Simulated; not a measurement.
# Ag started in the widest void in zincblende CdS, 65 atoms, charge +1

Aim: the barrier for an atom's jump, from a relaxed start and a climbing-image band; single points by other levels frame it (PBEsol and HSE06).

Method: density functional theory, PAW datasets, plane waves.

**1. Starting point**

65 atoms (32 Cd, 32 S, 1 Ag); a = 11.649 Å, b = 11.649 Å, c = 11.649 Å, α = 90.00°, β = 90.00°, γ = 90.00°. All atoms were shaken off their sites by about 0.02 Å along each axis; atoms next to an added one may be pushed further to make room. Defect site 1: (0.375, 0.375, 0.375).

Plan of the steps: (2) PBEsol relaxation at the single k point (¼, ¼, ¼), on 1 × NVIDIA GB300 Max-Q with 8 threads of Arm Neoverse-V2; (3) HSE06 single point at the single k point (¼, ¼, ¼), on 1 × NVIDIA GB300 Max-Q with 8 threads of Arm Neoverse-V2; (4) PBEsol band at the single k point (¼, ¼, ¼), on 1 × NVIDIA GB300 Max-Q with 8 threads of Arm Neoverse-V2; (5) HSE06 single point at the single k point (¼, ¼, ¼), on 1 × NVIDIA GB300 Max-Q with 8 threads of Arm Neoverse-V2.

**2. Relaxation of the positions (PBEsol)**

Contents of in.yaml:

```yaml
crystal:
  lattice:
    - [11.648985, 0.000000, 0.000000]
    - [0.000000, 11.648985, 0.000000]
    - [0.000000, 0.000000, 11.648985]
  atoms:
    - { symbol: Cd, position: [0.998287, 0.997617, 0.997846] }
    - { symbol: Cd, position: [0.002418, 0.997103, 0.497014] }
    - { symbol: Cd, position: [0.998298, 0.498720, 0.001691] }
    - { symbol: Cd, position: [0.000978, 0.500035, 0.497519] }
    - { symbol: Cd, position: [0.500619, 0.998793, 0.999731] }
    - { symbol: Cd, position: [0.500077, 0.001025, 0.501097] }
    - { symbol: Cd, position: [0.497454, 0.500250, 0.000412] }
    - { symbol: Cd, position: [0.494460, 0.500307, 0.499043] }
    - { symbol: Cd, position: [0.253025, 0.248465, 0.000541] }
    - { symbol: Cd, position: [0.248940, 0.251321, 0.501030] }
    - { symbol: Cd, position: [0.248321, 0.750661, 0.999688] }
    - { symbol: Cd, position: [0.250329, 0.749984, 0.500650] }
    - { symbol: Cd, position: [0.747741, 0.251373, 0.997666] }
    - { symbol: Cd, position: [0.750168, 0.248429, 0.499502] }
    - { symbol: Cd, position: [0.749780, 0.750428, 0.999963] }
    - { symbol: Cd, position: [0.749008, 0.750439, 0.499009] }
    - { symbol: Cd, position: [0.251265, 0.999465, 0.252756] }
    - { symbol: Cd, position: [0.254430, 0.997069, 0.750777] }
    - { symbol: Cd, position: [0.253121, 0.496230, 0.250438] }
    - { symbol: Cd, position: [0.249505, 0.500882, 0.750222] }
    - { symbol: Cd, position: [0.751702, 0.001501, 0.251456] }
    - { symbol: Cd, position: [0.749921, 0.001176, 0.746522] }
    - { symbol: Cd, position: [0.751623, 0.501968, 0.250152] }
    - { symbol: Cd, position: [0.748820, 0.498086, 0.748469] }
    - { symbol: Cd, position: [0.001126, 0.247821, 0.250716] }
    - { symbol: Cd, position: [0.996966, 0.251525, 0.751076] }
    - { symbol: Cd, position: [0.002081, 0.747698, 0.248775] }
    - { symbol: Cd, position: [0.002394, 0.750472, 0.750736] }
    - { symbol: Cd, position: [0.497553, 0.251540, 0.250711] }
    - { symbol: Cd, position: [0.499997, 0.247198, 0.750001] }
    - { symbol: Cd, position: [0.499845, 0.746524, 0.249088] }
    - { symbol: Cd, position: [0.502613, 0.748682, 0.748826] }
    - { symbol: S, position: [0.125045, 0.126109, 0.125298] }
    - { symbol: S, position: [0.124073, 0.124544, 0.627479] }
    - { symbol: S, position: [0.124253, 0.624685, 0.127813] }
    - { symbol: S, position: [0.127768, 0.622944, 0.627033] }
    - { symbol: S, position: [0.628884, 0.123241, 0.123079] }
    - { symbol: S, position: [0.621045, 0.127505, 0.627263] }
    - { symbol: S, position: [0.622976, 0.626437, 0.126245] }
    - { symbol: S, position: [0.623938, 0.625864, 0.626560] }
    - { symbol: S, position: [0.375695, 0.373194, 0.123069] }
    - { symbol: S, position: [0.375508, 0.373089, 0.624176] }
    - { symbol: S, position: [0.372880, 0.874920, 0.123875] }
    - { symbol: S, position: [0.374324, 0.875248, 0.624542] }
    - { symbol: S, position: [0.876005, 0.375574, 0.127781] }
    - { symbol: S, position: [0.875315, 0.376333, 0.624140] }
    - { symbol: S, position: [0.878054, 0.874833, 0.124370] }
    - { symbol: S, position: [0.875740, 0.875540, 0.625180] }
    - { symbol: S, position: [0.376683, 0.123651, 0.371896] }
    - { symbol: S, position: [0.374407, 0.123490, 0.876467] }
    - { symbol: S, position: [0.375142, 0.622286, 0.374252] }
    - { symbol: S, position: [0.375345, 0.621634, 0.874251] }
    - { symbol: S, position: [0.873314, 0.123619, 0.376140] }
    - { symbol: S, position: [0.874909, 0.126949, 0.871726] }
    - { symbol: S, position: [0.874570, 0.623598, 0.372070] }
    - { symbol: S, position: [0.873390, 0.622472, 0.874565] }
    - { symbol: S, position: [0.125152, 0.377316, 0.373458] }
    - { symbol: S, position: [0.123272, 0.375172, 0.874370] }
    - { symbol: S, position: [0.126770, 0.876495, 0.373345] }
    - { symbol: S, position: [0.127583, 0.874389, 0.876647] }
    - { symbol: S, position: [0.625436, 0.374454, 0.374711] }
    - { symbol: S, position: [0.626908, 0.375281, 0.877677] }
    - { symbol: S, position: [0.625780, 0.876602, 0.373412] }
    - { symbol: S, position: [0.627526, 0.874710, 0.874649] }
    - { symbol: Ag, position: [0.373827, 0.375401, 0.374720] }
  symmetry: { detect: false }
kpoints:
  mp_grid: { grid: [1, 1, 1], shift: [0.25, 0.25, 0.25] }
hamiltonian:
  xc: pbesol
total_charge: 1
scf:
  occupations: { method: fermi_dirac, width: 0.01 }
relax:
  f_tol: 0.03
  max_steps: 80
  escape_saddle: false
  adjacent_minimum: "off"
output:
  forces: true
  eigenvalues: true
  populations: true
  charged_corrections: { epsilon: 8.9 }
```

On the command line:

```console
$ dft run in.yaml --threads 8 --pin off --max-ram 118750MiB --runs-dir r --events-out ev --progress --plain --backend cuda --devices 0,
```

The log of this run was not kept. Its report gave:

| item | value |
| --- | --- |
| plane waves | 31031 |
| k points | 1 |
| bands | 510 |
| electrons | 850 |
| SCF iterations of the last step | 7 |
| free energy (eV) | -297776.1411 |
| E at zero smearing (eV) | -297776.1411 |
| Fermi energy (eV) | 7.924 |
| largest force (eV/Å) | 0.031 on atom 20 |
| monopole term (eV) | 0.197 |

It took 6.7 s on 1 × NVIDIA GB300 Max-Q with 8 threads of Arm Neoverse-V2, shared host; peak host memory 2.3 GiB.

The walk:

| accepted step | energy change (eV) | largest force component (eV/Å) | SCF cycles |
| --- | --- | --- | --- |
| 1 | 0.000 | 1.843 | 7 |
| 2 | -1.337 | 0.341 | 5 |
| 3 | -1.490 | 0.070 | 6 |
| 4 | -1.496 | 0.023 | 7 |

Largest shifts, less the median shift:

| atom | shift (Å) | dx | dy | dz |
| --- | --- | --- | --- | --- |
| Cd8 | 0.303 | 0.221 | 0.141 | 0.152 |
| Cd19 | 0.290 | -0.166 | 0.189 | -0.144 |
| Cd29 | 0.284 | 0.180 | -0.155 | -0.155 |
| Cd10 | 0.241 | -0.125 | -0.160 | 0.130 |
| S35 | 0.162 | -0.075 | 0.079 | -0.120 |
| S40 | 0.147 | 0.104 | 0.076 | 0.070 |
| S34 | 0.124 | -0.075 | -0.085 | 0.049 |
| S37 | 0.107 | 0.037 | -0.072 | -0.071 |

Neighbours of the placed atom Ag65, before and after:

| atom | before (Å) | after (Å) | own shift (Å) |
| --- | --- | --- | --- |
| Cd10 | 2.524 | 2.766 | 0.245 |
| Cd8 | 2.488 | 2.768 | 0.302 |
| Cd29 | 2.499 | 2.772 | 0.283 |
| Cd19 | 2.461 | 2.773 | 0.288 |
| S42 | 2.906 | 2.855 | 0.040 |
| S61 | 2.931 | 2.866 | 0.044 |
| S49 | 2.933 | 2.870 | 0.063 |
| S51 | 2.876 | 2.870 | 0.019 |

Spacing of the frontier levels at the single k point (¼, ¼, ¼): 1.90 eV (6.971 to 8.871 eV). This point lies off Γ, so the spacing can exceed the gap by much.

**3. HSE06 on the final geometry**

Contents of in.yaml:

```yaml
crystal:
  lattice:
    - [11.648985, 0.000000, 0.000000]
    - [0.000000, 11.648985, 0.000000]
    - [0.000000, 0.000000, 11.648985]
  atoms:
    - { symbol: Cd, position: [0.000245, 0.999990, 0.000135] }
    - { symbol: Cd, position: [0.997394, 0.997043, 0.497674] }
    - { symbol: Cd, position: [0.997869, 0.497422, 0.997266] }
    - { symbol: Cd, position: [0.001452, 0.499921, 0.500151] }
    - { symbol: Cd, position: [0.497634, 0.996881, 0.997272] }
    - { symbol: Cd, position: [0.500290, 0.001030, 0.499972] }
    - { symbol: Cd, position: [0.500358, 0.499851, 0.001097] }
    - { symbol: Cd, position: [0.513321, 0.512165, 0.512280] }
    - { symbol: Cd, position: [0.250203, 0.249928, 0.000788] }
    - { symbol: Cd, position: [0.238099, 0.237362, 0.512361] }
    - { symbol: Cd, position: [0.252024, 0.752110, 0.997220] }
    - { symbol: Cd, position: [0.250133, 0.749052, 0.500150] }
    - { symbol: Cd, position: [0.752915, 0.251657, 0.997298] }
    - { symbol: Cd, position: [0.749341, 0.249408, 0.500182] }
    - { symbol: Cd, position: [0.749950, 0.749563, 0.000229] }
    - { symbol: Cd, position: [0.752938, 0.752652, 0.498022] }
    - { symbol: Cd, position: [0.249819, 0.000969, 0.249483] }
    - { symbol: Cd, position: [0.252065, 0.996966, 0.752711] }
    - { symbol: Cd, position: [0.238765, 0.512226, 0.238294] }
    - { symbol: Cd, position: [0.250373, 0.499893, 0.748529] }
    - { symbol: Cd, position: [0.752876, 0.997035, 0.252002] }
    - { symbol: Cd, position: [0.749888, 0.999788, 0.749947] }
    - { symbol: Cd, position: [0.749492, 0.500161, 0.249652] }
    - { symbol: Cd, position: [0.753344, 0.497334, 0.753095] }
    - { symbol: Cd, position: [0.001378, 0.249816, 0.249801] }
    - { symbol: Cd, position: [0.997583, 0.251768, 0.752467] }
    - { symbol: Cd, position: [0.997488, 0.752369, 0.252064] }
    - { symbol: Cd, position: [0.000394, 0.749481, 0.749861] }
    - { symbol: Cd, position: [0.512910, 0.237969, 0.237622] }
    - { symbol: Cd, position: [0.500476, 0.249510, 0.748998] }
    - { symbol: Cd, position: [0.500324, 0.748879, 0.249897] }
    - { symbol: Cd, position: [0.497820, 0.752485, 0.752728] }
    - { symbol: S, position: [0.124894, 0.124644, 0.124346] }
    - { symbol: S, position: [0.117538, 0.116995, 0.631839] }
    - { symbol: S, position: [0.117713, 0.631235, 0.117665] }
    - { symbol: S, position: [0.125037, 0.624655, 0.624723] }
    - { symbol: S, position: [0.631997, 0.116853, 0.117187] }
    - { symbol: S, position: [0.625065, 0.124460, 0.624609] }
    - { symbol: S, position: [0.624838, 0.624517, 0.124781] }
    - { symbol: S, position: [0.632813, 0.632196, 0.632778] }
    - { symbol: S, position: [0.374835, 0.374311, 0.128366] }
    - { symbol: S, position: [0.375242, 0.374526, 0.621043] }
    - { symbol: S, position: [0.374660, 0.874237, 0.125964] }
    - { symbol: S, position: [0.375110, 0.874650, 0.623536] }
    - { symbol: S, position: [0.874814, 0.374360, 0.125720] }
    - { symbol: S, position: [0.875020, 0.374531, 0.623312] }
    - { symbol: S, position: [0.874984, 0.874393, 0.123882] }
    - { symbol: S, position: [0.875139, 0.874598, 0.625541] }
    - { symbol: S, position: [0.374972, 0.128178, 0.374322] }
    - { symbol: S, position: [0.374886, 0.125606, 0.874583] }
    - { symbol: S, position: [0.375265, 0.620985, 0.375227] }
    - { symbol: S, position: [0.374841, 0.623209, 0.874844] }
    - { symbol: S, position: [0.875050, 0.125718, 0.374385] }
    - { symbol: S, position: [0.874830, 0.123781, 0.874496] }
    - { symbol: S, position: [0.874972, 0.623372, 0.374795] }
    - { symbol: S, position: [0.875065, 0.625241, 0.874978] }
    - { symbol: S, position: [0.128609, 0.374411, 0.374624] }
    - { symbol: S, position: [0.126129, 0.374489, 0.874375] }
    - { symbol: S, position: [0.126222, 0.874485, 0.374486] }
    - { symbol: S, position: [0.124091, 0.874391, 0.874817] }
    - { symbol: S, position: [0.621703, 0.374602, 0.374676] }
    - { symbol: S, position: [0.623638, 0.374462, 0.874765] }
    - { symbol: S, position: [0.623805, 0.874532, 0.374704] }
    - { symbol: S, position: [0.625733, 0.874488, 0.874827] }
    - { symbol: Ag, position: [0.375707, 0.374572, 0.375938] }
  symmetry: { detect: false }
kpoints:
  mp_grid: { grid: [1, 1, 1], shift: [0.25, 0.25, 0.25] }
hamiltonian:
  xc: hse06
total_charge: 1
scf:
  occupations: { method: fermi_dirac, width: 0.01 }
output:
  forces: true
  eigenvalues: true
  populations: true
  charged_corrections: { epsilon: 8.9 }
  eigenstates: { kpoints: [[0.25, 0.25, 0.25]], e_range: [-6.0, 6.0], localisation: true }
```

On the command line:

```console
$ dft run in.yaml --threads 8 --pin off --max-ram 118750MiB --runs-dir r --events-out ev --progress --plain --backend cuda --devices 0,
```

Only the run's report was kept, not its log:

| item | value |
| --- | --- |
| plane waves | 31031 |
| k points | 1 |
| bands | 510 |
| electrons | 850 |
| SCF iterations | 20 |
| outer exchange loops | 3 |
| free energy (eV) | -300790.3667 |
| E at zero smearing (eV) | -300790.3667 |
| Fermi energy (eV) | 7.923 |
| largest force (eV/Å) | 0.119 on atom 19 |
| monopole term (eV) | 0.197 |

Wall time 59 s (1 × NVIDIA GB300 Max-Q with 8 threads of Arm Neoverse-V2, shared host); peak host memory 5.3 GiB.

At the single k point (¼, ¼, ¼) the filled levels end at 6.419 eV and the empty ones begin at 9.421 eV, a spacing of 3.00 eV. This point lies off Γ, so the spacing can exceed the gap by much.

The states next to the gap (eigenstates.tsv), from the top filled level:

| level (eV) | spin | filling | atoms sharing it | main element | its share | largest atom |
| --- | --- | --- | --- | --- | --- | --- |
| -0.45 | both | 2.00 | 38.8 | S | 0.78 | – |
| -0.45 | both | 2.00 | 38.7 | S | 0.78 | – |
| -0.33 | both | 2.00 | 39.4 | S | 0.81 | – |
| -0.27 | both | 2.00 | 33.2 | S | 0.77 | – |
| -0.27 | both | 2.00 | 33.2 | S | 0.77 | – |
| 0.00 | both | 2.00 | 45.0 | S | 0.81 | – |
| 0.00 | both | 2.00 | 45.0 | S | 0.81 | – |
| 3.00 | both | 0.00 | 60.1 | Cd | 0.50 | – |

The largest force by HSE06 is 0.12 eV/Å, on Cd19: the geometry is not this level's minimum.

**4. The band**

Changes to in.yaml since step 3:

```diff
@@ -75,3 +75,3 @@
 hamiltonian:
-  xc: hse06
+  xc: pbesol
 total_charge: 1
@@ -79,7 +79,72 @@
   occupations: { method: fermi_dirac, width: 0.01 }
-output:
-  forces: true
-  eigenvalues: true
-  populations: true
-  charged_corrections: { epsilon: 8.9 }
-  eigenstates: { kpoints: [[0.25, 0.25, 0.25]], e_range: [-6.0, 6.0], localisation: true }
+neb:
+  images: 5
+  f_tol: 0.06
+  max_iterations: 90
+  relax_end_points: true
+  final_atoms:
+    - { symbol: Cd, position: [0.000245, 0.999990, 0.000135] }
+    - { symbol: Cd, position: [0.997394, 0.997043, 0.497674] }
+    - { symbol: Cd, position: [0.997869, 0.497422, 0.997266] }
+    - { symbol: Cd, position: [0.001452, 0.499921, 0.500151] }
+    - { symbol: Cd, position: [0.497634, 0.996881, 0.997272] }
+    - { symbol: Cd, position: [0.500290, 0.001030, 0.499972] }
+    - { symbol: Cd, position: [0.500358, 0.499851, 0.001097] }
+    - { symbol: Cd, position: [0.513321, 0.512165, 0.512280] }
+    - { symbol: Cd, position: [0.250203, 0.249928, 0.000788] }
+    - { symbol: Cd, position: [0.238099, 0.237362, 0.512361] }
+    - { symbol: Cd, position: [0.252024, 0.752110, 0.997220] }
+    - { symbol: Cd, position: [0.250133, 0.749052, 0.500150] }
+    - { symbol: Cd, position: [0.752915, 0.251657, 0.997298] }
+    - { symbol: Cd, position: [0.749341, 0.249408, 0.500182] }
+    - { symbol: Cd, position: [0.749950, 0.749563, 0.000229] }
+    - { symbol: Cd, position: [0.752938, 0.752652, 0.498022] }
+    - { symbol: Cd, position: [0.249819, 0.000969, 0.249483] }
+    - { symbol: Cd, position: [0.252065, 0.996966, 0.752711] }
+    - { symbol: Cd, position: [0.238765, 0.512226, 0.238294] }
+    - { symbol: Cd, position: [0.250373, 0.499893, 0.748529] }
+    - { symbol: Cd, position: [0.752876, 0.997035, 0.252002] }
+    - { symbol: Cd, position: [0.749888, 0.999788, 0.749947] }
+    - { symbol: Cd, position: [0.749492, 0.500161, 0.249652] }
+    - { symbol: Cd, position: [0.753344, 0.497334, 0.753095] }
+    - { symbol: Cd, position: [0.001378, 0.249816, 0.249801] }
+    - { symbol: Cd, position: [0.997583, 0.251768, 0.752467] }
+    - { symbol: Cd, position: [0.997488, 0.752369, 0.252064] }
+    - { symbol: Cd, position: [0.000394, 0.749481, 0.749861] }
+    - { symbol: Cd, position: [0.512910, 0.237969, 0.237622] }
+    - { symbol: Cd, position: [0.500476, 0.249510, 0.748998] }
+    - { symbol: Cd, position: [0.500324, 0.748879, 0.249897] }
+    - { symbol: Cd, position: [0.497820, 0.752485, 0.752728] }
+    - { symbol: S, position: [0.124894, 0.124644, 0.124346] }
+    - { symbol: S, position: [0.117538, 0.116995, 0.631839] }
+    - { symbol: S, position: [0.117713, 0.631235, 0.117665] }
+    - { symbol: S, position: [0.125037, 0.624655, 0.624723] }
+    - { symbol: S, position: [0.631997, 0.116853, 0.117187] }
+    - { symbol: S, position: [0.625065, 0.124460, 0.624609] }
+    - { symbol: S, position: [0.624838, 0.624517, 0.124781] }
+    - { symbol: S, position: [0.632813, 0.632196, 0.632778] }
+    - { symbol: S, position: [0.374835, 0.374311, 0.128366] }
+    - { symbol: S, position: [0.375242, 0.374526, 0.621043] }
+    - { symbol: S, position: [0.374660, 0.874237, 0.125964] }
+    - { symbol: S, position: [0.375110, 0.874650, 0.623536] }
+    - { symbol: S, position: [0.874814, 0.374360, 0.125720] }
+    - { symbol: S, position: [0.875020, 0.374531, 0.623312] }
+    - { symbol: S, position: [0.874984, 0.874393, 0.123882] }
+    - { symbol: S, position: [0.875139, 0.874598, 0.625541] }
+    - { symbol: S, position: [0.374972, 0.128178, 0.374322] }
+    - { symbol: S, position: [0.374886, 0.125606, 0.874583] }
+    - { symbol: S, position: [0.375265, 0.620985, 0.375227] }
+    - { symbol: S, position: [0.374841, 0.623209, 0.874844] }
+    - { symbol: S, position: [0.875050, 0.125718, 0.374385] }
+    - { symbol: S, position: [0.874830, 0.123781, 0.874496] }
+    - { symbol: S, position: [0.874972, 0.623372, 0.374795] }
+    - { symbol: S, position: [0.875065, 0.625241, 0.874978] }
+    - { symbol: S, position: [0.128609, 0.374411, 0.374624] }
+    - { symbol: S, position: [0.126129, 0.374489, 0.874375] }
+    - { symbol: S, position: [0.126222, 0.874485, 0.374486] }
+    - { symbol: S, position: [0.124091, 0.874391, 0.874817] }
+    - { symbol: S, position: [0.621703, 0.374602, 0.374676] }
+    - { symbol: S, position: [0.623638, 0.374462, 0.874765] }
+    - { symbol: S, position: [0.623805, 0.874532, 0.374704] }
+    - { symbol: S, position: [0.625733, 0.874488, 0.874827] }
+    - { symbol: Ag, position: [0.500707, 0.499572, 0.250938] }
```

On the command line:

```console
$ dft run in.yaml --threads 8 --pin off --max-ram 118750MiB --runs-dir r --events-out ev --progress --plain --backend cuda --devices 0,
```

From the report of the run (the log itself wasn't saved):

| item | value |
| --- | --- |
| plane waves | 31031 |
| k points | 1 |
| bands | 510 |
| electrons | 850 |
| SCF iterations of the last step | 7 |
| free energy (eV) | -297776.0902 |
| E at zero smearing (eV) | -297776.0902 |
| Fermi energy (eV) | 7.930 |
| largest force (eV/Å) | 0.015 on atom 8 |

Wall time 44 s (1 × NVIDIA GB300 Max-Q with 8 threads of Arm Neoverse-V2, shared host); peak host memory 3.4 GiB.

The converged band, image by image:

| image | path (Å) | energy (eV) | Ag65: x | y | z (Å) |
| --- | --- | --- | --- | --- | --- |
| 0 | 0.00 | 0.000 | 4.377 | 4.364 | 4.378 |
| 1 | 0.52 | 0.022 | 4.571 | 4.564 | 4.174 |
| 2 | 1.03 | 0.052 | 4.835 | 4.828 | 3.906 |
| 3 | 1.52 | 0.012 | 5.101 | 5.094 | 3.639 |
| 4 | 2.00 | -0.082 | 5.360 | 5.353 | 3.377 |
| 5 | 2.49 | -0.201 | 5.612 | 5.606 | 3.118 |
| 6 | 2.97 | -0.261 | 5.815 | 5.808 | 2.903 |

At the highest image the nearest atoms to Ag65 are S61 at 2.54 Å, S51 at 2.54 Å, S41 at 2.55 Å, Cd29 at 2.72 Å, Cd19 at 2.72 Å.

The barrier read from these images is 0.05 eV, at the single k point (¼, ¼, ¼) in a cell of 65 atoms.

(Part 1 of 2 ends here.)
